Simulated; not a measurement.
# MgIn2Sn3: a trial structure relaxed

Aim: relax MgIn2Sn3 from this start, ScCo3B2 type (P6/mmm, No. 191), and see where it ends.

Program: an electronic-structure code. Level of theory: DFT PBE, scalar-relativistic, plane waves, PAW. These are calculated values, not measurements.

### Step 1. Starting point

Symmetry: P6/mmm, No. 191, hexagonal system. Conventional cell: a = 6.453 Å, b = 6.453 Å, c = 3.929 Å, α = 90.00°, β = 90.00°, γ = 120.00°. Mg (site symmetry 6/mmm) has 6 In at 3.73 Å and 12 Sn at 3.78 Å and 2 Mg at 3.93 Å as nearest neighbours. Around In (site symmetry -6m2) lie 6 Sn at 2.71 Å. Sn (site symmetry mmm) has 4 In at 2.71 Å as nearest neighbours.

As a file:

```
Mg In Sn
1.0
     6.45304    0.00000    0.00000
    -3.22652    5.58850    0.00000
     0.00000    0.00000    3.92937
Mg In Sn
1 2 3
Direct
  0.00000 0.00000 0.00000
  0.33333 0.66667 0.00000
  0.66667 0.33333 0.00000
  0.50000 0.00000 0.50000
  0.50000 0.50000 0.50000
  0.00000 0.50000 0.50000
```

### Step 2. Probe: one point at the start

Contents of input.yaml:

```yaml
crystal:
  lattice:
    - [6.4530434726, 0.0, 0.0]
    - [-3.2265217363, 5.5884995789, 0.0]
    - [0.0, 0.0, 3.9293735639]
  atoms:
    - { symbol: Mg, position: [0.0, 0.0, 0.0] }
    - { symbol: In, position: [0.3333333333, 0.6666666667, 0.0] }
    - { symbol: In, position: [0.6666666667, 0.3333333333, 0.0] }
    - { symbol: Sn, position: [0.5, 0.0, 0.5] }
    - { symbol: Sn, position: [0.5, 0.5, 0.5] }
    - { symbol: Sn, position: [0.0, 0.5, 0.5] }
basis:
  ecutwfc: 420
kpoints:
  mp_grid: { grid: [3, 3, 4] }
hamiltonian:
  xc: pbe
scf:
  occupations: { method: gaussian, width: 0.1 }
  lower_state_search: "off"
output:
  forces: true
  stress: true
  eigenvalues: true
```

On the command line:

```console
dft run input.yaml --threads 1 --pin off --max-ram 2560MiB --backend cpu --events-out ev --progress --plain --runs-dir out
```

Output, cut to the lines that bear on the results:

```text
Warning: RAYON_NUM_THREADS=1 ignored (pool sized by the plan → 1); use --threads N
[...]
Pseudopotentials: kind: paw
Pseudopotential: Mg, paw, valence charge 10, recommended cutoff 420 eV (normal), Mg.paw
Pseudopotential: In, paw, valence charge 13, recommended cutoff 420 eV (normal), In.paw
Pseudopotential: Sn, paw, valence charge 14, recommended cutoff 420 eV (normal), Sn.paw
Functional definition: PBE
[...]
Crystal: 6 atoms, lattice volume = 141.704 Å³
Basis set: ecut = 420 eV, 2797 PW (Γ), exchange–correlation on 90×90×54 points (8 copies of the dense FFT grid, shifted against one another)
Bands: 47, of which v1, the nominal top of the filled ones, is band 39 counted from 1 (38 counted from 0)
[...]
SCF converged after 7 iterations
Free energy (F): -31187.132455 eV
[...]
E sigma→0 (E₀):  -31187.125762 eV
Entropy (-TS):   -0.013386 eV (-2.231 meV/atom)
Fermi energy:    11.717666 eV
[...]
--- Forces (eV/Å), atoms counted from 1 ---
  atom   1  Mg     0.00000000     0.00000000     0.00000000
  atom   2  In     0.00000000    -0.00000000    -0.00000000
  atom   3  In    -0.00000000     0.00000000     0.00000000
  atom   4  Sn     0.00000000     0.00000000    -0.00000000
  atom   5  Sn     0.00000000     0.00000000    -0.00000000
  atom   6  Sn     0.00000000     0.00000000     0.00000000
[...]
--- Stress (GPa, compression-positive) ---
       18.422742       0.000000       0.000000
        0.000000      18.422742      -0.000000
        0.000000      -0.000000      34.992556
  P = ⅓ Tr σ = 23.9460 GPa (239.460 kbar)
--- Band table (eV; the first three rows and the last of 9) ---
[...]
```

Run time: 2.4 s. Hardware: 1 thread of Intel Xeon 6975P-C (Granite Rapids), shared host; peak memory 0.44 GiB.

The probe gives pressure 23.9 GPa, largest force 0.00 eV/Å, gap on this mesh none (metal). With stress or forces this large, a rough relaxation on a coarse mesh goes ahead of the careful one.

### Step 3. Rough relaxation on the coarse mesh

Edit input.yaml of step 2 so:

```diff
@@ -25 +25,6 @@
   eigenvalues: true
+relax:
+  adjacent_minimum: "off"
+  f_tol: 0.04
+  max_steps: 70
+  cell: { stress_tol: 0.4 }
```

On the command line:

```console
dft run input.yaml --threads 1 --pin off --max-ram 2560MiB --backend cpu --events-out ev --progress --plain --runs-dir out
```

Output:

```text
Warning: RAYON_NUM_THREADS=1 ignored (pool sized by the plan → 1); use --threads N
Engine: dft, x86_64-unknown-linux-gnu
[... 5 set-up lines as earlier in the session ...]
  parameter kappa = 0.804
  parameter beta = 0.06672455060314922
  exchange = pbe_x(kappa = kappa, mu = beta*pi^2/3)
  correlation = pbe_c(beta = beta)
Crystal: 6 atoms, lattice volume = 141.704 Å³
Basis set: ecut = 420 eV, 2797 PW (Γ), exchange–correlation on 90×90×54 points (8 copies of the dense FFT grid, shifted against one another)
Bands: 47, of which v1, the nominal top of the filled ones, is band 39 counted from 1 (38 counted from 0)
Symmetry: 24 space group operations
Space group: P6/mmm (ITA 191), of the structure as read, at distance tolerance 5.2e-5 Å
k-points: 9 of 36
Non-local potential: Mg, projectors of the file, l = 0: 3, l = 1: 2, l = 2: 1
Non-local potential: In, projectors of the file, l = 0: 2, l = 1: 2, l = 2: 2, l = 3: 2
Non-local potential: Sn, projectors of the file, l = 0: 2, l = 1: 2, l = 2: 2, l = 3: 2
PAW form: soft (Blöchl's): semilocal exchange-correlation on the pseudo side does not see the compensation charge
PAW one-centre angular grid: Mg, 110 points (default); XC on 64 Gauss nodes
PAW one-centre angular grid: In, 590 points (default); XC on 64 Gauss nodes
PAW one-centre angular grid: Sn, 590 points (default); XC on 64 Gauss nodes
Initial density: superposition of atomic densities (neutral atoms: chi_scale 0, normalization atom), corrected by the library's trained network
Initial wavefunctions: pseudopotential atomic-orbital guess
Functional: x = pbe(κ = 0.804, μ = 0.2195149727645171), c = pbe(β = 0.06672455060314922)
SCF iter   1: F=—  HF=-31187.176042 eV  |F-HF|=—  |Δ(HF+E_count)|=         —  Δρ=5.42e-3  dr2=1.57e-1  ethr=1.77e-3  ⟨swp⟩=7.4  Hψ=1740  notcnv=0
preconditioner: auto → Kerker (q_TF=auto, 2.470 Å⁻¹)  [metal: Δε(μ)=0.051 eV  Ē_g=17.697 eV  σ=0.100 eV  W_gap=0.27  n_scr=32 (ndim 8)  ℏωp=26.1 eV  f_vac=0.000  D(μ)=3.77/eV (n_scr^D=26)]
SCF iter   2: F=—  HF=-31187.155403 eV  |F-HF|=—  |Δ(HF+E_count)|=   2.06e-2  Δρ=3.92e-3  dr2=8.04e-2  ethr=2.02e-4  ⟨swp⟩=1.8  Hψ=515  notcnv=0  defer=11
SCF iter   3: F=—  HF=-31187.133629 eV  |F-HF|=—  |Δ(HF+E_count)|=   2.18e-2  Δρ=9.01e-4  dr2=3.41e-3  ethr=1.03e-4  ⟨swp⟩=2.0  Hψ=502  notcnv=0  defer=11
SCF iter   4: F=—  HF=-31187.132449 eV  |F-HF|=—  |Δ(HF+E_count)|=   1.18e-3  Δρ=2.67e-4  dr2=9.60e-5  ethr=4.37e-6  ⟨swp⟩=2.0  Hψ=754  notcnv=0  defer=11
SCF iter   5: F=—  HF=-31187.132455 eV  |F-HF|=—  |Δ(HF+E_count)|=   6.28e-6  Δρ=6.60e-5  dr2=1.26e-5  ethr=1.23e-7  ⟨swp⟩=2.0  Hψ=776  notcnv=0  defer=14
SCF iter   6: F=—  HF=-31187.132455 eV  |F-HF|=—  |Δ(HF+E_count)|=   2.49e-7  Δρ=2.03e-5  dr2=1.11e-6  ethr=1.61e-8  ⟨swp⟩=2.0  Hψ=747  notcnv=0  defer=14
SCF iter   7: F=-31187.132455 eV  HF=-31187.132455 eV  |F-HF|=1.16e-8  |Δ(HF+E_count)|=   5.58e-8  Δρ=6.03e-6  dr2=6.88e-8  ethr=1.28e-10  ⟨swp⟩=8.6  Hψ=2147  notcnv=0
SCF 1 converged in 7 iterations: F = -31187.132455 eV  dr2 = 6.88e-8
relax step   1: F+E_penalty+E_count = -31187.13245518 eV  Δ(F+E_penalty+E_count) = +0.000e0 eV  max|allowed force component| = 2.498e-16 eV/Å  Δτ_max = 0.0000 Å  P = +23.946 GPa  Ω = 141.704 Å³  (7 SCF iters, dr2 threshold 1.00e-7 eV, accepted)
Crystal: 6 atoms, lattice volume = 156.413 Å³
Basis set: ecut = 420 eV, 3013 PW (Γ), exchange–correlation on 90×90×54 points (8 copies of the dense FFT grid, shifted against one another)
Initial density: handed on by an earlier stage of this run
Initial wavefunctions: those handed on with the density
iter 1 solved again at ethr=2.60e-5 eV; its pass at ethr=3.10e-3 eV (dr2=2.03e-2 eV) is discarded
SCF iter   1: F=—  HF=-31188.987101 eV  |F-HF|=—  |Δ(HF+E_count)|=         —  Δρ=3.46e-3  dr2=2.09e-2  ethr=2.60e-5  ⟨swp⟩=1.7  Hψ=2403  notcnv=0
preconditioner: auto → Kerker (q_TF=auto, 2.430 Å⁻¹)  [metal: Δε(μ)=0.061 eV  Ē_g=17.422 eV  σ=0.100 eV  W_gap=0.33  n_scr=32 (ndim 8)  ℏωp=24.8 eV  f_vac=0.000  D(μ)=3.28/eV (n_scr^D=26)]
SCF iter   2: F=—  HF=-31188.984034 eV  |F-HF|=—  |Δ(HF+E_count)|=   3.07e-3  Δρ=2.22e-3  dr2=7.93e-3  ethr=2.60e-5  ⟨swp⟩=1.0  Hψ=423  notcnv=0
SCF iter   3: F=—  HF=-31188.982829 eV  |F-HF|=—  |Δ(HF+E_count)|=   1.21e-3  Δρ=4.31e-4  dr2=4.44e-4  ethr=1.02e-5  ⟨swp⟩=2.8  Hψ=640  notcnv=0
SCF iter   4: F=—  HF=-31188.982828 eV  |F-HF|=—  |Δ(HF+E_count)|=   9.85e-7  Δρ=1.30e-4  dr2=4.58e-5  ethr=5.70e-7  ⟨swp⟩=2.6  Hψ=707  notcnv=0
SCF iter   5: F=—  HF=-31188.982831 eV  |F-HF|=—  |Δ(HF+E_count)|=   3.05e-6  Δρ=4.14e-5  dr2=3.98e-6  ethr=5.87e-8  ⟨swp⟩=2.1  Hψ=574  notcnv=0
SCF iter   6: F=—  HF=-31188.982831 eV  |F-HF|=—  |Δ(HF+E_count)|=   9.18e-8  Δρ=1.52e-5  dr2=6.34e-7  ethr=7.69e-10  ⟨swp⟩=7.6  Hψ=1969  notcnv=0
SCF iter   7: F=-31188.982831 eV  HF=-31188.982831 eV  |F-HF|=3.71e-8  |Δ(HF+E_count)|=   1.49e-8  Δρ=3.79e-6  dr2=7.52e-8  ethr=7.69e-10  ⟨swp⟩=4.0  Hψ=1447  notcnv=0
SCF 2 converged in 7 iterations: F = -31188.982831 eV  dr2 = 7.52e-8
relax step   2: F+E_penalty+E_count = -31188.98283110 eV  Δ(F+E_penalty+E_count) = -1.850e0 eV  max|allowed force component| = 9.098e-17 eV/Å  Δτ_max = 0.0000 Å  P = +12.958 GPa  Ω = 156.413 Å³  energy of the carried Pulay correction = -5.378e-3 eV  (7 SCF iters, dr2 threshold 6.00e-7 eV, accepted)
Crystal: 6 atoms, lattice volume = 167.546 Å³
Basis set: ecut = 420 eV, 3291 PW (Γ), exchange–correlation on 90×90×54 points (8 copies of the dense FFT grid, shifted against one another)
iter 1 solved again at ethr=3.62e-5 eV; its pass at ethr=3.10e-3 eV (dr2=2.83e-2 eV) is discarded
SCF iter   1: F=—  HF=-31189.980128 eV  |F-HF|=—  |Δ(HF+E_count)|=         —  Δρ=3.67e-3  dr2=2.86e-2  ethr=3.62e-5  ⟨swp⟩=1.9  Hψ=2440  notcnv=0
preconditioner: auto → Resta (q_TF=auto, 2.402 Å⁻¹)  ε∞=3.0  [insulator: Δε(μ)=0.124 eV  Ē_g=17.152 eV  σ=0.100 eV  W_gap=0.52  n_scr=44 (ndim 8)  ℏωp=24.0 eV  f_vac=0.000  D(μ)=3.49/eV (n_scr^D=26)  ε∞_Penn≈3.0]
SCF iter   2: F=—  HF=-31189.974749 eV  |F-HF|=—  |Δ(HF+E_count)|=   5.38e-3  Δρ=2.15e-3  dr2=8.06e-3  ethr=3.62e-5  ⟨swp⟩=1.8  Hψ=468  notcnv=0
SCF iter   3: F=—  HF=-31189.973622 eV  |F-HF|=—  |Δ(HF+E_count)|=   1.13e-3  Δρ=3.92e-4  dr2=4.16e-4  ethr=1.03e-5  ⟨swp⟩=2.0  Hψ=512  notcnv=0
SCF iter   4: F=—  HF=-31189.973618 eV  |F-HF|=—  |Δ(HF+E_count)|=   4.39e-6  Δρ=9.00e-5  dr2=1.86e-5  ethr=5.33e-7  ⟨swp⟩=2.9  Hψ=799  notcnv=0
SCF iter   5: F=-31189.973623 eV  HF=-31189.973623 eV  |F-HF|=2.03e-7  |Δ(HF+E_count)|=   5.30e-6  Δρ=1.45e-5  dr2=4.47e-7  ethr=7.69e-10  ⟨swp⟩=6.3  Hψ=2179  notcnv=0
SCF 3 converged in 5 iterations: F = -31189.973623 eV  dr2 = 4.47e-7
relax step   3: F+E_penalty+E_count = -31189.97362275 eV  Δ(F+E_penalty+E_count) = -9.908e-1 eV  max|allowed force component| = 7.170e-17 eV/Å  Δτ_max = 0.0000 Å  P = +7.452 GPa  Ω = 167.546 Å³  energy of the carried Pulay correction = -9.177e-3 eV  (5 SCF iters, dr2 threshold 6.00e-7 eV, accepted)
[... from here on, the SCF cycles and remarks between the steps are left out ...]
relax step   4: F+E_penalty+E_count = -31190.59348838 eV  Δ(F+E_penalty+E_count) = -6.199e-1 eV  max|allowed force component| = 3.701e-17 eV/Å  Δτ_max = 0.0000 Å  P = +3.599 GPa  Ω = 175.485 Å³  energy of the carried Pulay correction = -1.180e-2 eV  (6 SCF iters, dr2 threshold 6.00e-7 eV, accepted)
relax step   5: F+E_penalty+E_count = -31190.94689486 eV  Δ(F+E_penalty+E_count) = -3.534e-1 eV  max|allowed force component| = 2.988e-17 eV/Å  Δτ_max = 0.0000 Å  P = +1.074 GPa  Ω = 180.494 Å³  energy of the carried Pulay correction = -1.349e-2 eV  (7 SCF iters, dr2 threshold 6.00e-7 eV, accepted)
relax step   6: F+E_penalty+E_count = -31191.17098171 eV  Δ(F+E_penalty+E_count) = -2.241e-1 eV  max|allowed force component| = 7.556e-17 eV/Å  Δτ_max = 0.0000 Å  P = -0.650 GPa  Ω = 181.563 Å³  energy of the carried Pulay correction = -1.404e-2 eV  (7 SCF iters, dr2 threshold 6.00e-7 eV, accepted)
relax step   7: F+E_penalty+E_count = -31191.18599867 eV  Δ(F+E_penalty+E_count) = -1.502e-2 eV  max|allowed force component| = 2.776e-17 eV/Å  Δτ_max = 0.0000 Å  P = -0.742 GPa  Ω = 179.611 Å³  energy of the carried Pulay correction = -1.355e-2 eV  (6 SCF iters, dr2 threshold 6.00e-7 eV, accepted)
relax step   8: F+E_penalty+E_count = -31191.19056451 eV  Δ(F+E_penalty+E_count) = -4.566e-3 eV  max|allowed force component| = 7.324e-17 eV/Å  Δτ_max = 0.0000 Å  P = +0.578 GPa  Ω = 175.643 Å³  energy of the carried Pulay correction = -1.233e-2 eV  (5 SCF iters, dr2 threshold 6.00e-7 eV, accepted)
relax step   9: F+E_penalty+E_count = -31191.19366479 eV  Δ(F+E_penalty+E_count) = -3.100e-3 eV  max|allowed force component| = 9.406e-17 eV/Å  Δτ_max = 0.0000 Å  P = +0.025 GPa  Ω = 177.296 Å³  energy of the carried Pulay correction = -1.284e-2 eV  (5 SCF iters, dr2 threshold 6.00e-7 eV, accepted)
relax step  10: F+E_penalty+E_count = -31191.31287754 eV  Δ(F+E_penalty+E_count) = -1.192e-1 eV  max|allowed force component| = 9.213e-17 eV/Å  Δτ_max = 0.0000 Å  P = +1.074 GPa  Ω = 177.296 Å³  stress off target by 2.75e0 GPa  SCF on the basis re-selected at this cell (its energy is not comparable with the rows above)  (7 SCF iters)
relax step  11: F+E_penalty+E_count = -31191.33928508 eV  Δ(F+E_penalty+E_count) = -2.641e-2 eV  max|allowed force component| = 2.660e-17 eV/Å  Δτ_max = 0.0000 Å  P = +0.364 GPa  Ω = 179.745 Å³  energy of the carried Pulay correction = -4.194e-4 eV  (5 SCF iters, dr2 threshold 6.00e-7 eV, accepted)
relax step  12: F+E_penalty+E_count = -31191.34252633 eV  Δ(F+E_penalty+E_count) = -3.241e-3 eV  max|allowed force component| = 1.619e-17 eV/Å  Δτ_max = 0.0000 Å  P = -0.126 GPa  Ω = 181.786 Å³  energy of the carried Pulay correction = -7.670e-4 eV  (5 SCF iters, dr2 threshold 6.00e-7 eV, accepted)
iter 1 solved again at ethr=8.92e-8 eV; its pass at ethr=3.10e-3 eV (dr2=6.96e-5 eV) is discarded
SCF iter   1: F=—  HF=-31191.343300 eV  |F-HF|=—  |Δ(HF+E_count)|=         —  Δρ=3.89e-5  dr2=6.25e-7  ethr=8.92e-8  ⟨swp⟩=3.7  Hψ=2870  notcnv=0
preconditioner: auto → Kerker (q_TF=auto, 2.369 Å⁻¹)  [metal: Δε(μ)=0.081 eV  Ē_g=16.845 eV  σ=0.100 eV  W_gap=0.39  n_scr=44 (ndim 8)  ℏωp=23.0 eV  f_vac=0.007  D(μ)=2.95/eV (n_scr^D=20)]
SCF iter   2: F=—  HF=-31191.343285 eV  |F-HF|=—  |Δ(HF+E_count)|=   1.55e-5  Δρ=1.99e-5  dr2=2.50e-7  ethr=8.01e-10  ⟨swp⟩=3.0  Hψ=842  notcnv=0
SCF iter   3: F=—  HF=-31191.343287 eV  |F-HF|=—  |Δ(HF+E_count)|=   1.90e-6  Δρ=4.57e-6  dr2=6.95e-8  ethr=3.21e-10  ⟨swp⟩=2.3  Hψ=552  notcnv=0
SCF iter   4: F=—  HF=-31191.343287 eV  |F-HF|=—  |Δ(HF+E_count)|=   3.25e-8  Δρ=1.85e-6  dr2=1.75e-8  ethr=8.91e-11  ⟨swp⟩=2.0  Hψ=464  notcnv=0
SCF iter   5: F=-31191.343287 eV  HF=-31191.343287 eV  |F-HF|=6.77e-10  |Δ(HF+E_count)|=   6.60e-9  Δρ=5.37e-7  dr2=1.19e-9  ethr=4.92e-12  ⟨swp⟩=3.9  Hψ=1699  notcnv=0
SCF 13 converged in 5 iterations: F = -31191.343287 eV  dr2 = 1.19e-9
relax step  13: F+E_penalty+E_count = -31191.34328680 eV  Δ(F+E_penalty+E_count) = -7.605e-4 eV  max|allowed force component| = 2.043e-17 eV/Å  Δτ_max = 0.0000 Å  P = -0.128 GPa  Ω = 181.786 Å³  stress off target by 1.42e-1 GPa  SCF on the basis re-selected at this cell (its energy is not comparable with the rows above)  (5 SCF iters)
basis re-selected at this cell: Δ(F+E_penalty+E_count) = -7.605e-4 eV, ΔP = -0.002 GPa vs the last step (what re-selecting the basis moved, of the pressure what is left beyond the Pulay correction that the steps carried, after the strain that the cell walked since its last selection, with what the two solves' SCF thresholds leave and, on support functions, any second-order correction that the steps lacked; it is no measure of the basis error at this ecutwfc). This SCF's stress stands 1.42e-1 GPa from its target on what of the cell is left free (relax.cell.stress_tol is 4.00e-1 GPa) and its largest allowed force component is 2.04e-17 eV/Å (relax.f_tol is 4.00e-2 eV/Å): within both
SCF converged after 5 iterations
Free energy (F): -31191.343287 eV
Harris-Foulkes:  -31191.343287 eV  (|F-HF|=6.77e-10)
Internal energy: -31191.328544 eV  (E = F + TS)
E sigma→0 (E₀):  -31191.335916 eV
Entropy (-TS):   -0.014743 eV (-2.457 meV/atom)
Fermi energy:    8.240515 eV
--- Per-component energies (eV) ---
  E_band       = -803.729369
  E_kinetic    = 1113.608834
  E_local      = -7423.181287  (includes V_loc(G=0)·N_el)
  E_nonlocal   = 731.245844
  E_hartree    = 3494.131772
  E_xc         = -1606.430006
  E_vxc        = -522.295123  (∫ρ·V_xc dr)
  E_paw        = -21004.966540  (= ΣΔE_a)
  E_vpaw       = -1691.373465  (= ΣTr[D̂ρ^β])
  E_aug_tail   = 0.000045  (compensation charges beyond the density's cutoff)
  E_ewald      = -6495.737205
  E_smearing   = -0.014743  (= −TS)
  E_closure    = 0.000000  (closes the sum)
  Σ components = -31191.343287   (vs F -31191.343287, Δ=0.00e0)
--- Forces (eV/Å), atoms counted from 1 ---
  atom   1  Mg     0.00000000    -0.00000000     0.00000000
  atom   2  In    -0.00000000     0.00000000    -0.00000000
  atom   3  In     0.00000000    -0.00000000     0.00000000
  atom   4  Sn     0.00000000     0.00000000     0.00000000
  atom   5  Sn    -0.00000000     0.00000000     0.00000000
  atom   6  Sn    -0.00000000     0.00000000     0.00000000
  max |Σ_I F_I| component: 2.31e-18 eV/Å
--- Stress (GPa, compression-positive) ---
       -0.120936       0.000000       0.000000
        0.000000      -0.120936      -0.000000
        0.000000      -0.000000      -0.142026
  P = ⅓ Tr σ = -0.1280 GPa (-1.280 kbar)
--- Band table (eV; the first three rows and the last of 9) ---
  k-point 0: bands = ["-68.8275", "-35.5918", "-35.5834", "-35.5834", "-13.4839", "-13.4323", "-13.4316", "-13.4316", "-13.3624", "-13.3624", "-13.3517", "-13.3080", "-13.3080", "-13.2988", "-13.2988", "-13.2926", "-13.2473", "-13.2473", "-13.1753", "-6.6616", "-6.6414", "-6.6414", "-6.6109", "-6.5990", "-6.5990", "-6.5840", "-6.5840", "-6.5592", "-6.5592", "-2.0620", "2.0855", "2.0855", "2.2280", "4.7548", "4.8238", "5.5479", "5.5479", "7.0770", "8.3141", "9.3106", "9.3106", "9.4614", "9.7725", "9.7725", "11.0509", "11.0509", "12.2665"]
  k-point 1: bands = ["-68.8275", "-35.5919", "-35.5834", "-35.5834", "-13.4828", "-13.4363", "-13.4311", "-13.4311", "-13.3610", "-13.3610", "-13.3497", "-13.3082", "-13.3082", "-13.2989", "-13.2989", "-13.2927", "-13.2471", "-13.2471", "-13.1753", "-6.6487", "-6.6451", "-6.6451", "-6.5998", "-6.5998", "-6.5939", "-6.5939", "-6.5918", "-6.5577", "-6.5577", "-1.7664", "2.0653", "2.3668", "2.3668", "2.6064", "5.8746", "5.8746", "5.9919", "6.9627", "6.9627", "7.3499", "8.3892", "9.5012", "9.5012", "10.5499", "12.4432", "12.8059", "12.8059"]
  k-point 2: bands = ["-68.8275", "-35.5919", "-35.5834", "-35.5834", "-13.4818", "-13.4402", "-13.4307", "-13.4307", "-13.3596", "-13.3596", "-13.3477", "-13.3084", "-13.3084", "-13.2990", "-13.2990", "-13.2929", "-13.2469", "-13.2469", "-13.1753", "-6.6488", "-6.6488", "-6.6360", "-6.6037", "-6.6037", "-6.6006", "-6.6006", "-6.5727", "-6.5563", "-6.5563", "-1.2847", "0.7529", "2.7528", "2.7528", "3.4397", "4.3320", "5.8036", "5.8036", "6.3903", "6.3903", "7.8751", "8.3383", "8.3383", "9.3548", "12.4105", "12.8574", "13.3417", "13.8909"]
  k-point 8: bands = ["-68.8275", "-35.5919", "-35.5834", "-35.5834", "-13.3997", "-13.3997", "-13.3918", "-13.3918", "-13.3861", "-13.3385", "-13.3298", "-13.3251", "-13.3216", "-13.3216", "-13.3093", "-13.3093", "-13.2710", "-13.2710", "-13.2649", "-6.6575", "-6.6326", "-6.6281", "-6.6281", "-6.6181", "-6.6181", "-6.5967", "-6.5645", "-6.5645", "-6.5225", "-0.1354", "-0.1354", "1.9299", "1.9299", "2.2286", "4.6526", "6.8820", "6.8820", "7.2263", "8.3170", "8.3699", "8.3699", "10.5932", "10.5932", "11.3397", "12.1092", "12.3150", "12.3150"]
--- Relaxed structure (11 steps of the walk, 11 accepted, 2 SCFs on fresh bases) ---
  F+E_penalty+E_count = -31191.34328680 eV   max|allowed force component| = 2.043e-17 eV/Å   (the final SCF, on the basis selected at the relaxed cell)
  cell:  # Å, volume = 181.7855 Å³
    - [6.461251005939163, -1.0329979586260985e-33, -1.4303048657899828e-33]
    - [-3.2306255029695814, 5.595607511371074, 3.2806482385417353e-34]
    - [-7.741672973539324e-34, -2.7216819047599175e-34, 5.028001635565262]
  atoms:
    - { symbol: Mg, position: [-2.6236217343326557e-35, -3.2368311488341674e-35, -4.4790915336073395e-35] }
    - { symbol: In, position: [0.33333333333333337, 0.6666666666666669, -8.10406041191031e-35] }
    - { symbol: In, position: [0.666666666666667, 0.33333333333333337, -8.053004512215907e-35] }
    - { symbol: Sn, position: [0.5, 2.506898801037924e-35, 0.5000000000000001] }
    - { symbol: Sn, position: [0.5, 0.5000000000000001, 0.5000000000000001] }
    - { symbol: Sn, position: [5.551115123125783e-17, 0.5000000000000001, 0.5000000000000001] }
```

Wall time 38 s (1 thread of Intel Xeon 6975P-C (Granite Rapids), shared host); peak memory 0.49 GiB.

Relaxation path:

```
step  energy from step 1 (eV/cell)  largest force component (eV/Å)  pressure (GPa)  volume (Å³)
   1                        0.0000                          0.0000           23.95       141.70
   2                       -1.8504                          0.0000           12.96       156.41
   3                       -2.8412                          0.0000            7.45       167.55
   4                       -3.4610                          0.0000            3.60       175.48
   5                       -3.8144                          0.0000            1.07       180.49
   6                       -4.0385                          0.0000           -0.65       181.56
   7                       -4.0535                          0.0000           -0.74       179.61
   8                       -4.0581                          0.0000            0.58       175.64
   9                       -4.0612                          0.0000            0.03       177.30
  10                       -4.1804                          0.0000            1.07       177.30
  11                       -4.2068                          0.0000            0.36       179.74
  12                       -4.2101                          0.0000           -0.13       181.79
  13                       -4.2108                          0.0000           -0.13       181.79
```

Step 1 is the start. Steps 10, 13 each repeat the geometry before them on a plane-wave basis chosen anew, so the energy can jump there without any move.

|  | before | after | change |
| --- | --- | --- | --- |
| a (Å) | 6.453 | 6.461 | +0.1 % |
| b (Å) | 6.453 | 6.461 | +0.1 % |
| c (Å) | 3.929 | 5.028 | +28.0 % |
| volume (Å³/atom) | 23.62 | 30.30 | +28.3 % |
| shortest distance (Å) | 2.707 | 3.130 | +15.6 % |
| space group (0.01 Å) | P6/mmm | P6/mmm | same |

Forces and stress were held to the start's 24 operations: a distortion of lower symmetry was not tested.

[end of part 1 of 2]
